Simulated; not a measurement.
# Al3Se2: one candidate structure, part 3 of 3

Where does Al3Se2 go from the start given, random cell with space group P31m (No. 157)?

DFT PBE, scalar-relativistic, plane waves, PAW. Earlier steps stand in the parts before.

**4. The relaxation**

The input, input.yaml:

```yaml
crystal:
  lattice:
    - [5.8591227202, 0.0, 0.0]
    - [-2.9295613601, 5.0741491196, 0.0]
    - [0.0, 0.0, 3.5256853385]
  atoms:
    - { symbol: Al, position: [0.2845690258, 0.0, 0.0] }
    - { symbol: Al, position: [0.0, 0.2845690258, 0.0] }
    - { symbol: Al, position: [0.7154309742, 0.7154309742, 0.0] }
    - { symbol: Se, position: [0.6666666667, 0.3333333333, 0.5] }
    - { symbol: Se, position: [0.3333333333, 0.6666666667, 0.5] }
basis:
  ecutwfc: 420
kpoints:
  mp_grid: { grid: [6, 6, 10] }
hamiltonian:
  xc: pbe
scf:
  occupations: { method: gaussian, width: 0.1 }
output:
  forces: true
  stress: true
  eigenvalues: true
  write_density: true
  write_potential: true
  elf: true
  volumetric_format: npy
relax:
  adjacent_minimum: "off"
  f_tol: 0.01
  max_steps: 80
  cell: { stress_tol: 0.05 }
```

Command:

```bash
$ dft run input.yaml --threads 1 --pin off --max-ram 2560MiB --backend cpu --events-out ev --progress --plain --runs-dir out
```

The log of the run:

```text
Warning: RAYON_NUM_THREADS=1 ignored (pool sized by the plan → 1); use --threads N
Engine: dft, x86_64-unknown-linux-gnu
Pseudopotentials: kind: paw
Pseudopotential: Al, paw, valence charge 3, recommended cutoff 420 eV (normal), Al.paw
Pseudopotential: Se, paw, valence charge 16, recommended cutoff 420 eV (normal), Se.paw
Functional definition: PBE
  parameter kappa = 0.804
  parameter beta = 0.06672455060314922
  exchange = pbe_x(kappa = kappa, mu = beta*pi^2/3)
  correlation = pbe_c(beta = beta)
Crystal: 5 atoms, lattice volume = 104.819 Å³
Basis set: ecut = 420 eV, 2051 PW (Γ), exchange–correlation on 80×80×48 points (8 copies of the dense FFT grid, shifted against one another)
Bands: 26, of which v1, the nominal top of the filled ones, is band 21 counted from 1 (20 counted from 0)
Symmetry: 12 space group operations
Space group: P-62m (ITA 189), of the structure as read, at distance tolerance 4.7e-5 Å
k-points: 42 of 360 (time reversal used)
Non-local potential: Al, projectors of the file, l = 0: 2, l = 1: 2, l = 2: 1
Non-local potential: Se, projectors of the file, l = 0: 2, l = 1: 2, l = 2: 3, l = 3: 1
PAW form: soft (Blöchl's): semilocal exchange-correlation on the pseudo side does not see the compensation charge
PAW one-centre angular grid: Al, 110 points (default); XC on 64 Gauss nodes
PAW one-centre angular grid: Se, 590 points (default); XC on 64 Gauss nodes
Initial density: superposition of atomic densities (neutral atoms: chi_scale 0, normalization atom), corrected by the library's trained network
Initial wavefunctions: pseudopotential atomic-orbital guess
Functional: x = pbe(κ = 0.804, μ = 0.2195149727645171), c = pbe(β = 0.06672455060314922)
SCF iter   1: F=—  HF=-12551.028679 eV  |F-HF|=—  |Δ(HF+E_count)|=         —  Δρ=2.85e-3  dr2=9.83e-3  ethr=1.77e-3  ⟨swp⟩=6.3  Hψ=5058  notcnv=0
preconditioner: auto → Kerker (q_TF=auto, 2.333 Å⁻¹)  [metal: Δε(μ)=0.054 eV  Ē_g=8.213 eV  σ=0.100 eV  W_gap=0.30  n_scr=26 (ndim 8)  ℏωp=16.6 eV  f_vac=0.000  D(μ)=1.93/eV (n_scr^D=8)]
SCF iter   2: F=—  HF=-12551.027934 eV  |F-HF|=—  |Δ(HF+E_count)|=   7.44e-4  Δρ=1.67e-3  dr2=3.80e-3  ethr=2.40e-5  ⟨swp⟩=1.3  Hψ=1448  notcnv=0
SCF iter   3: F=—  HF=-12551.028131 eV  |F-HF|=—  |Δ(HF+E_count)|=   1.96e-4  Δρ=3.15e-4  dr2=2.36e-4  ethr=9.27e-6  ⟨swp⟩=2.0  Hψ=1409  notcnv=0
SCF iter   4: F=—  HF=-12551.028126 eV  |F-HF|=—  |Δ(HF+E_count)|=   5.04e-6  Δρ=1.18e-4  dr2=3.70e-5  ethr=5.75e-7  ⟨swp⟩=3.0  Hψ=1976  notcnv=0
SCF iter   5: F=—  HF=-12551.028171 eV  |F-HF|=—  |Δ(HF+E_count)|=   4.51e-5  Δρ=5.04e-5  dr2=4.10e-6  ethr=9.03e-8  ⟨swp⟩=2.0  Hψ=1916  notcnv=0
SCF iter   6: F=—  HF=-12551.028171 eV  |F-HF|=—  |Δ(HF+E_count)|=   3.76e-8  Δρ=1.26e-5  dr2=2.84e-7  ethr=1.00e-8  ⟨swp⟩=2.0  Hψ=1918  notcnv=0
SCF iter   7: F=-12551.028171 eV  HF=-12551.028171 eV  |F-HF|=6.91e-9  |Δ(HF+E_count)|=   1.39e-7  Δρ=3.45e-6  dr2=1.96e-8  ethr=2.44e-10  ⟨swp⟩=10.9  Hψ=8634  notcnv=0
SCF 1 converged in 7 iterations: F = -12551.028171 eV  dr2 = 1.96e-8
relax step   1: F+E_penalty+E_count = -12551.02817063 eV  Δ(F+E_penalty+E_count) = +0.000e0 eV  max|allowed force component| = 1.179e-3 eV/Å  Δτ_max = 0.0000 Å  P = -0.373 GPa  Ω = 104.819 Å³  (7 SCF iters, dr2 threshold 1.00e-7 eV, accepted)
Crystal: 5 atoms, lattice volume = 103.775 Å³
Basis set: ecut = 420 eV, 2027 PW (Γ), exchange–correlation on 80×80×48 points (8 copies of the dense FFT grid, shifted against one another)
Initial density: handed on by an earlier stage of this run
Initial wavefunctions: those handed on with the density
iter 1 solved again at ethr=2.63e-6 eV; its pass at ethr=3.10e-3 eV (dr2=1.08e-3 eV) is discarded
SCF iter   1: F=—  HF=-12551.030471 eV  |F-HF|=—  |Δ(HF+E_count)|=         —  Δρ=7.93e-4  dr2=1.04e-3  ethr=2.63e-6  ⟨swp⟩=1.4  Hψ=5887  notcnv=0
preconditioner: auto → Kerker (q_TF=auto, 2.337 Å⁻¹)  [metal: Δε(μ)=0.040 eV  Ē_g=8.257 eV  σ=0.100 eV  W_gap=0.22  n_scr=26 (ndim 8)  ℏωp=16.7 eV  f_vac=0.000  D(μ)=2.09/eV (n_scr^D=8)]
SCF iter   2: F=—  HF=-12551.030314 eV  |F-HF|=—  |Δ(HF+E_count)|=   1.57e-4  Δρ=5.09e-4  dr2=4.54e-4  ethr=2.54e-6  ⟨swp⟩=1.0  Hψ=1092  notcnv=0
SCF iter   3: F=—  HF=-12551.030263 eV  |F-HF|=—  |Δ(HF+E_count)|=   5.11e-5  Δρ=1.08e-4  dr2=2.83e-5  ethr=1.11e-6  ⟨swp⟩=2.5  Hψ=1484  notcnv=0
SCF iter   4: F=—  HF=-12551.030256 eV  |F-HF|=—  |Δ(HF+E_count)|=   6.78e-6  Δρ=5.49e-5  dr2=8.71e-6  ethr=6.89e-8  ⟨swp⟩=2.0  Hψ=1917  notcnv=0
SCF iter   5: F=—  HF=-12551.030255 eV  |F-HF|=—  |Δ(HF+E_count)|=   1.11e-6  Δρ=2.10e-5  dr2=1.25e-6  ethr=2.12e-8  ⟨swp⟩=3.0  Hψ=1982  notcnv=0
SCF iter   6: F=-12551.030255 eV  HF=-12551.030255 eV  |F-HF|=8.32e-9  |Δ(HF+E_count)|=   3.84e-9  Δρ=4.80e-6  dr2=3.83e-8  ethr=1.22e-9  ⟨swp⟩=9.3  Hψ=8344  notcnv=0
SCF 2 converged in 6 iterations: F = -12551.030255 eV  dr2 = 3.83e-8
  Residual-converged pass: ⟨swp⟩=1.0  Hψ=1269  notcnv=0  max |occ|·‖R‖ = 7.0e-9 eV (tolerance 1.0e-8 eV)  dr2=3.83e-8  dr2_onsite=1.17e-8  max |Δocc| = 2.0e-11
relax step   2: F+E_penalty+E_count = -12551.03025500 eV  Δ(F+E_penalty+E_count) = -2.084e-3 eV  max|allowed force component| = 5.898e-3 eV/Å  Δτ_max = 0.0041 Å  P = +0.099 GPa  Ω = 103.775 Å³  energy of the carried Pulay correction = +1.674e-4 eV  (6 SCF iters, dr2 threshold 5.00e-7 eV, accepted)
Crystal: 5 atoms, lattice volume = 103.992 Å³
iter 1 solved again at ethr=3.39e-7 eV; its pass at ethr=3.10e-3 eV (dr2=1.39e-4 eV) is discarded
SCF iter   1: F=—  HF=-12551.031509 eV  |F-HF|=—  |Δ(HF+E_count)|=         —  Δρ=2.93e-4  dr2=1.30e-4  ethr=3.39e-7  ⟨swp⟩=2.4  Hψ=5770  notcnv=0
preconditioner: auto → Kerker (q_TF=auto, 2.336 Å⁻¹)  [metal: Δε(μ)=0.034 eV  Ē_g=8.254 eV  σ=0.100 eV  W_gap=0.19  n_scr=26 (ndim 8)  ℏωp=16.7 eV  f_vac=0.000  D(μ)=2.00/eV (n_scr^D=8)]
SCF iter   2: F=—  HF=-12551.031540 eV  |F-HF|=—  |Δ(HF+E_count)|=   3.14e-5  Δρ=1.92e-4  dr2=6.25e-5  ethr=3.16e-7  ⟨swp⟩=1.0  Hψ=1092  notcnv=0
SCF iter   3: F=—  HF=-12551.031527 eV  |F-HF|=—  |Δ(HF+E_count)|=   1.27e-5  Δρ=3.64e-5  dr2=3.53e-6  ethr=1.52e-7  ⟨swp⟩=1.8  Hψ=1257  notcnv=0
SCF iter   4: F=—  HF=-12551.031527 eV  |F-HF|=—  |Δ(HF+E_count)|=   2.33e-7  Δρ=1.66e-5  dr2=7.75e-7  ethr=8.60e-9  ⟨swp⟩=2.0  Hψ=1942  notcnv=0
SCF iter   5: F=-12551.031527 eV  HF=-12551.031527 eV  |F-HF|=1.87e-8  |Δ(HF+E_count)|=   2.46e-7  Δρ=7.43e-6  dr2=1.09e-7  ethr=7.40e-10  ⟨swp⟩=8.5  Hψ=8581  notcnv=0
SCF 3 converged in 5 iterations: F = -12551.031527 eV  dr2 = 1.09e-7
relax step   3: F+E_penalty+E_count = -12551.03152678 eV  Δ(F+E_penalty+E_count) = -1.272e-3 eV  max|allowed force component| = 3.335e-3 eV/Å  Δτ_max = 0.0015 Å  P = +0.009 GPa  Ω = 103.992 Å³  energy of the carried Pulay correction = +1.324e-4 eV  (5 SCF iters, dr2 threshold 3.04e-7 eV, accepted)
Initial wavefunctions: pseudopotential atomic-orbital guess (no wavefunctions were taken with the density)
iter 1 solved again at ethr=8.34e-9 eV; its pass at ethr=3.10e-3 eV (dr2=3.42e-6 eV) is discarded
SCF iter   1: F=—  HF=-12551.031052 eV  |F-HF|=—  |Δ(HF+E_count)|=         —  Δρ=1.94e-4  dr2=8.87e-7  ethr=8.34e-9  ⟨swp⟩=3.1  Hψ=8294  notcnv=0
preconditioner: auto → Kerker (q_TF=auto, 2.336 Å⁻¹)  [metal: Δε(μ)=0.034 eV  Ē_g=8.254 eV  σ=0.100 eV  W_gap=0.19  n_scr=26 (ndim 8)  ℏωp=16.7 eV  f_vac=0.000  D(μ)=2.01/eV (n_scr^D=8)]
SCF iter   2: F=—  HF=-12551.031329 eV  |F-HF|=—  |Δ(HF+E_count)|=   2.77e-4  Δρ=9.83e-5  dr2=2.68e-7  ethr=2.16e-9  ⟨swp⟩=2.0  Hψ=1386  notcnv=0
SCF iter   3: F=—  HF=-12551.031405 eV  |F-HF|=—  |Δ(HF+E_count)|=   7.62e-5  Δρ=2.05e-6  dr2=1.07e-8  ethr=6.55e-10  ⟨swp⟩=1.4  Hψ=1115  notcnv=0
SCF iter   4: F=—  HF=-12551.031405 eV  |F-HF|=—  |Δ(HF+E_count)|=   3.24e-9  Δρ=1.33e-6  dr2=3.98e-9  ethr=2.61e-11  ⟨swp⟩=2.5  Hψ=1940  notcnv=0
SCF iter   5: F=—  HF=-12551.031405 eV  |F-HF|=—  |Δ(HF+E_count)|=   3.55e-9  Δρ=4.14e-7  dr2=4.16e-10  ethr=9.70e-12  ⟨swp⟩=2.0  Hψ=1951  notcnv=0
SCF iter   6: F=-12551.031405 eV  HF=-12551.031405 eV  |F-HF|=0.00e0  |Δ(HF+E_count)|=  1.46e-11  Δρ=1.19e-7  dr2=1.73e-11  ethr=1.00e-12  ⟨swp⟩=4.0  Hψ=4678  notcnv=0
SCF 4 converged in 6 iterations: F = -12551.031405 eV  dr2 = 1.73e-11
relax step   4: F+E_penalty+E_count = -12551.03140511 eV  Δ(F+E_penalty+E_count) = +1.217e-4 eV  max|allowed force component| = 3.192e-3 eV/Å  Δτ_max = 0.0000 Å  P = +0.007 GPa  Ω = 103.992 Å³  stress off target by 7.42e-3 GPa  SCF on the basis re-selected at this cell (its energy is not comparable with the rows above)  (6 SCF iters)
basis re-selected at this cell: Δ(F+E_penalty+E_count) = +1.217e-4 eV, ΔP = -0.001 GPa vs the last step (what re-selecting the basis moved, of the pressure what is left beyond the Pulay correction that the steps carried, after the strain that the cell walked since its last selection, with what the two solves' SCF thresholds leave and, on support functions, any second-order correction that the steps lacked; it is no measure of the basis error at this ecutwfc). This SCF's stress stands 7.42e-3 GPa from its target on what of the cell is left free (relax.cell.stress_tol is 5.00e-2 GPa) and its largest allowed force component is 3.19e-3 eV/Å (relax.f_tol is 1.00e-2 eV/Å): within both
SCF converged after 6 iterations
Free energy (F): -12551.031405 eV
Harris-Foulkes:  -12551.031405 eV  (|F-HF|=0.00e0)
Internal energy: -12551.021379 eV  (E = F + TS)
E sigma→0 (E₀):  -12551.026392 eV
Entropy (-TS):   -0.010027 eV (-2.005 meV/atom)
Fermi energy:    8.207753 eV
--- Per-component energies (eV) ---
  E_band       = -758.668026
  E_kinetic    = 299.865404
  E_local      = -5806.075036  (includes V_loc(G=0)·N_el)
  E_nonlocal   = -1158.319713
  E_hartree    = 2880.165000
  E_xc         = -325.463928
  E_vxc        = -280.488186  (∫ρ·V_xc dr)
  E_paw        = -5224.639466  (= ΣΔE_a)
  E_vpaw       = 426.020752  (= ΣTr[D̂ρ^β])
  E_aug_tail   = -0.001186  (compensation charges beyond the density's cutoff)
  E_ewald      = -3216.552453
  E_smearing   = -0.010027  (= −TS)
  E_closure    = 0.000000  (closes the sum)
  Σ components = -12551.031405   (vs F -12551.031405, Δ=0.00e0)
--- Forces (eV/Å), atoms counted from 1 ---
  atom   1  Al    -0.00319233    -0.00000000     0.00000000
  atom   2  Al     0.00159617    -0.00276464     0.00000000
  atom   3  Al     0.00159617     0.00276464     0.00000000
  atom   4  Se     0.00000000     0.00000000    -0.00000000
  atom   5  Se    -0.00000000     0.00000000     0.00000000
  max |Σ_I F_I| component: 9.25e-18 eV/Å
--- Stress (GPa, compression-positive) ---
        0.007418       0.000000       0.000000
        0.000000       0.007418       0.000000
        0.000000       0.000000       0.006944
  P = ⅓ Tr σ = 0.0073 GPa (0.073 kbar)
--- Band table (eV; the first three rows and the last of 42) ---
  k-point 0: bands = ["-40.2819", "-40.2806", "-40.2806", "-40.2806", "-40.2800", "-40.2800", "-40.2786", "-40.2786", "-40.2773", "-40.2773", "-6.9281", "-5.3332", "1.5933", "1.5933", "2.4182", "3.4271", "3.4271", "5.1208", "6.7017", "8.6035", "9.5985", "9.5985", "11.7625", "12.6172", "12.8275", "12.8275"]
  k-point 1: bands = ["-40.2817", "-40.2806", "-40.2806", "-40.2805", "-40.2801", "-40.2801", "-40.2786", "-40.2786", "-40.2773", "-40.2773", "-6.8558", "-5.2766", "1.6928", "1.6928", "2.2973", "3.5288", "3.5288", "4.5812", "6.0821", "9.4808", "9.4961", "9.4961", "11.3062", "11.3062", "11.7878", "12.5891"]
  k-point 2: bands = ["-40.2813", "-40.2807", "-40.2807", "-40.2802", "-40.2802", "-40.2801", "-40.2786", "-40.2786", "-40.2773", "-40.2773", "-6.6521", "-5.1202", "1.7061", "1.9831", "1.9831", "3.8290", "3.8290", "4.1265", "4.8951", "8.9945", "8.9945", "9.7715", "9.7715", "10.2064", "11.3611", "12.6539"]
  k-point 41: bands = ["-40.2810", "-40.2807", "-40.2807", "-40.2804", "-40.2799", "-40.2799", "-40.2791", "-40.2777", "-40.2777", "-40.2768", "-5.3698", "-5.3698", "1.0118", "1.0118", "2.3060", "2.7971", "4.3539", "4.3539", "6.8432", "7.3537", "7.3537", "8.2766", "8.3847", "12.1667", "12.1667", "12.3836"]
--- Relaxed structure (3 steps of the walk, 3 accepted, 1 SCFs on fresh bases) ---
  F+E_penalty+E_count = -12551.03140511 eV   max|allowed force component| = 3.192e-3 eV/Å   (the final SCF, on the basis selected at the relaxed cell)
  cell:  # Å, volume = 103.9916 Å³
    - [5.820978228506702, -6.382076744523376e-34, 1.4711197653554506e-19]
    - [-2.910489114253351, 5.041115020762942, -7.355598826777315e-20]
    - [8.852358340270338e-20, -4.3204153449378214e-34, 3.54385441719685]
  atoms:
    - { symbol: Al, position: [0.2850233966721678, -8.546868820226633e-21, -1.3971997750041463e-20] }
    - { symbol: Al, position: [2.7755575615628914e-17, 0.28502339667216786, 6.985998875020528e-21] }
    - { symbol: Al, position: [0.7149766033278324, 0.7149766033278323, 6.985998875020774e-21] }
    - { symbol: Se, position: [0.6666666666666667, 0.33333333333333337, 0.49999999999999994] }
    - { symbol: Se, position: [0.33333333333333337, 0.6666666666666669, 0.49999999999999994] }
```

It took 40 s on 1 thread of Intel Xeon Platinum 8488C (Sapphire Rapids), shared host; peak memory 0.43 GiB.

Relaxation path:

| step | E - E(step 1) (eV/cell) | largest force component (eV/Å) | pressure (GPa) | volume (Å³) |
| --- | --- | --- | --- | --- |
| 1 | 0.0000 | 0.0012 | -0.37 | 104.82 |
| 2 | -0.0021 | 0.0059 | 0.10 | 103.78 |
| 3 | -0.0034 | 0.0033 | 0.01 | 103.99 |
| 4 | -0.0032 | 0.0032 | 0.01 | 103.99 |

Step 1 is the start. Step 4 repeats the geometry before it on a plane-wave basis chosen anew for that cell, so its energy need not be comparable with the rows above.

|  | before | after | change |
| --- | --- | --- | --- |
| a (Å) | 5.859 | 5.821 | -0.7 % |
| b (Å) | 5.859 | 5.821 | -0.7 % |
| c (Å) | 3.526 | 3.544 | +0.5 % |
| volume (Å³/atom) | 20.96 | 20.80 | -0.8 % |
| shortest distance (Å) | 2.750 | 2.744 | -0.2 % |
| space group (0.01 Å) | P-62m | P-62m | same |

The run keeps the 12 symmetry operations of the start, so it could not have lowered the symmetry.

Density in a lattice plane of the grid's cell (edges 5.82 and 5.82 Å, at 0.000 of the third edge), which holds Al.

Ten even steps from ' ' (0.07 e/Å³) to '@' (0.24 e/Å³):
```
##%%@@%%++..    ::====--..      ::==**%%@@@@%%%%
%%@@@@%%++::::--++++==::..  ..::==**%%@@@@@@@@%%
%%%%%%##**++++****==::......--++********##@@@@@@
**************++==--::..::--++**==::..::++%%@@%%
==--------====----::::::--++**==..    ..==####++
::......::::::::::::::--++**++::      ::**##++--
      ....::::::::::--==++**==..  ..::++**==::..
      ..::::::::::::::--++++==----==****==::..  
  ..::--------::::..::::--====++****++==::..    
::--==++++++--::........::--==++++++--::........
====++****++==::..      ..::--------::::..::----
--::--++**++--..        ....::::::::::::--==++==
..  ..==**++--..        ....::::::::::--++**==::
    ..++##++--::......::::::::::::::--++**++::  
  ..==####++==--------==------::::::==++**==..  
::++%%@@##**************++==::::..::==++**==::..
%%@@@@%%%%%%%%**++++****++--::....::--++********
@@@@%%%%@@@@**--::--==++++--..    ..--++##%%@@@@
%%##%%@@@@++::    ..--++--..      ..--++##%%@@%%
####@@@@**::      ::====::        ::==**##%%%%##
```
Columns run along the first of these edges and rows up along the second, over one cell in 24 and 20 even steps from the bottom left corner. Atoms in the plane (fractional): Al at (0.29, 1.00), Al at (0.00, 0.29), Al at (0.71, 0.71).

ELF in the same plane.

Values, 12 rows by 12 columns:
```
0.75 0.84 0.33 0.10 0.24 0.40 0.17 0.19 0.52 0.79 0.84 0.79
0.80 0.79 0.57 0.50 0.40 0.18 0.15 0.41 0.58 0.34 0.56 0.84
0.63 0.52 0.41 0.27 0.14 0.11 0.26 0.46 0.09 0.34 0.34 0.79
0.27 0.18 0.15 0.11 0.09 0.14 0.40 0.24 0.32 0.09 0.58 0.52
0.14 0.18 0.18 0.14 0.11 0.18 0.42 0.30 0.24 0.46 0.41 0.19
0.31 0.42 0.41 0.26 0.15 0.17 0.32 0.42 0.40 0.26 0.15 0.17
0.28 0.25 0.50 0.40 0.18 0.14 0.17 0.18 0.14 0.11 0.18 0.40
0.40 0.08 0.58 0.52 0.26 0.18 0.15 0.11 0.09 0.14 0.40 0.24
0.36 0.36 0.79 0.64 0.52 0.40 0.26 0.14 0.11 0.27 0.50 0.10
0.58 0.84 0.79 0.79 0.58 0.50 0.41 0.18 0.15 0.41 0.57 0.33
0.79 0.76 0.84 0.36 0.08 0.25 0.42 0.18 0.18 0.52 0.79 0.84
0.66 0.79 0.58 0.36 0.40 0.28 0.31 0.14 0.27 0.63 0.80 0.75
```
Columns run along the first of these edges and rows up along the second, over one cell in 12 and 12 even steps from the bottom left corner. Atoms in the plane (fractional): Al at (0.29, 1.00), Al at (0.00, 0.29), Al at (0.71, 0.71).

Both are smooth fields of the valence electrons: close to the nuclei they are not physical.

The highest ELF values outside the cores: 0.84 on the Al–Al line, 1.1 Å from Al; 0.80 in the shell around Se, 0.8 Å from Se; 0.70 on the Al–Se line, 0.9 Å from Al.

**5. Changed: chi_scale 0.3, dr2_threshold 1.0e-06**

Changes to input.yaml since step 4:

```diff
@@ -19,10 +19,8 @@
   occupations: { method: gaussian, width: 0.1 }
+  initial_density: { chi_scale: 0.3 }
+  convergence: { dr2_threshold: 1.0e-06 }
 output:
   forces: true
+  eigenvalues: true
   stress: true
-  eigenvalues: true
-  write_density: true
-  write_potential: true
-  elf: true
-  volumetric_format: npy
 relax:
```

Command:

```bash
$ dft run input.yaml --threads 1 --pin off --max-ram 2560MiB --backend cpu --events-out ev --progress --plain --runs-dir out
```

The log of the run, cut to the lines that bear on the results:

```text
Warning: scf.convergence.dr2_threshold = 1e-6 eV is looser than this run's default, which is 1e-7 eV or tighter. The error in the forces grows as the threshold's square root, so leave the key out unless less accurate forces are enough
Warning: relax.cell: scf.convergence.dr2_threshold = 1e-6 eV is looser than the 5e-10 eV advised for a relaxation that steers and ends on the stress (1e-10 eV for each atom of the cell: 5). What an SCF threshold leaves in a stress goes as its square root, and in the free energy as the [...]
Warning: RAYON_NUM_THREADS=1 ignored (pool sized by the plan → 1); use --threads N
[...]
[... 1 set-up line as earlier in the session ...]
[...]
  cell:  # Å, volume = 103.9919 Å³
    - [5.820991596450443, -3.988797965327111e-34, 1.470651621302814e-19]
    - [-2.9104957982252215, 5.041126597741818, -7.353258106514119e-20]
    - [8.849541316798549e-20, -3.3603230460627504e-34, 3.543847895541481]
  atoms:
    - { symbol: Al, position: [0.2850236980200677, -5.982808174158615e-20, -1.398126425992972e-20] }
    - { symbol: Al, position: [-1.6366922450583581e-41, 0.2850236980200677, 6.990632129964676e-21] }
    - { symbol: Al, position: [0.7149763019799322, 0.7149763019799323, 6.990632129964914e-21] }
    - { symbol: Se, position: [0.6666666666666666, 0.3333333333333333, 0.49999999999999994] }
    - { symbol: Se, position: [0.3333333333333333, 0.6666666666666667, 0.49999999999999994] }
```

Wall time 34 s (1 thread of Intel Xeon Platinum 8488C (Sapphire Rapids), shared host); peak memory 0.41 GiB.

| run | ending | energy change | pressure (GPa) | gap (eV) | force (eV/Å) | cycles | time |
| --- | --- | --- | --- | --- | --- | --- | --- |
| step 4 | converged | 0 | 0.0 | 0.00 | 0.00 | - | 40 s |
| variant | converged | 0.0 meV/atom | 0.0 | 0.00 | 0.00 | - | 34 s |

With the changed start and convergence setting the energy agrees within 0.5 meV/atom.

**6. Results**

What follows sums up all 3 parts. Changes of volume or cell count from the first structure of part 1.

Formation energies count from the elements, computed with the same settings in runs not shown here.

| quantity | value |
| --- | --- |
| cell | a = 5.821 Å, b = 5.821 Å, c = 3.544 Å, α = 90.00°, β = 90.00°, γ = 120.00° |
| space group | P-62m (No. 189) |
| volume | 20.80 Å³/atom |
| gap on the mesh | none (metal) |
| formation energy from the elements | -0.071 eV/atom |

What this shows: The structure ended in another space group than at the start: P31m to P-62m. With -0.07 eV/atom it lies under the elements, which doesn't yet make it stable against other compounds of them. The final runs have no spin polarisation, so no magnetic state was tried and one may lie lower.
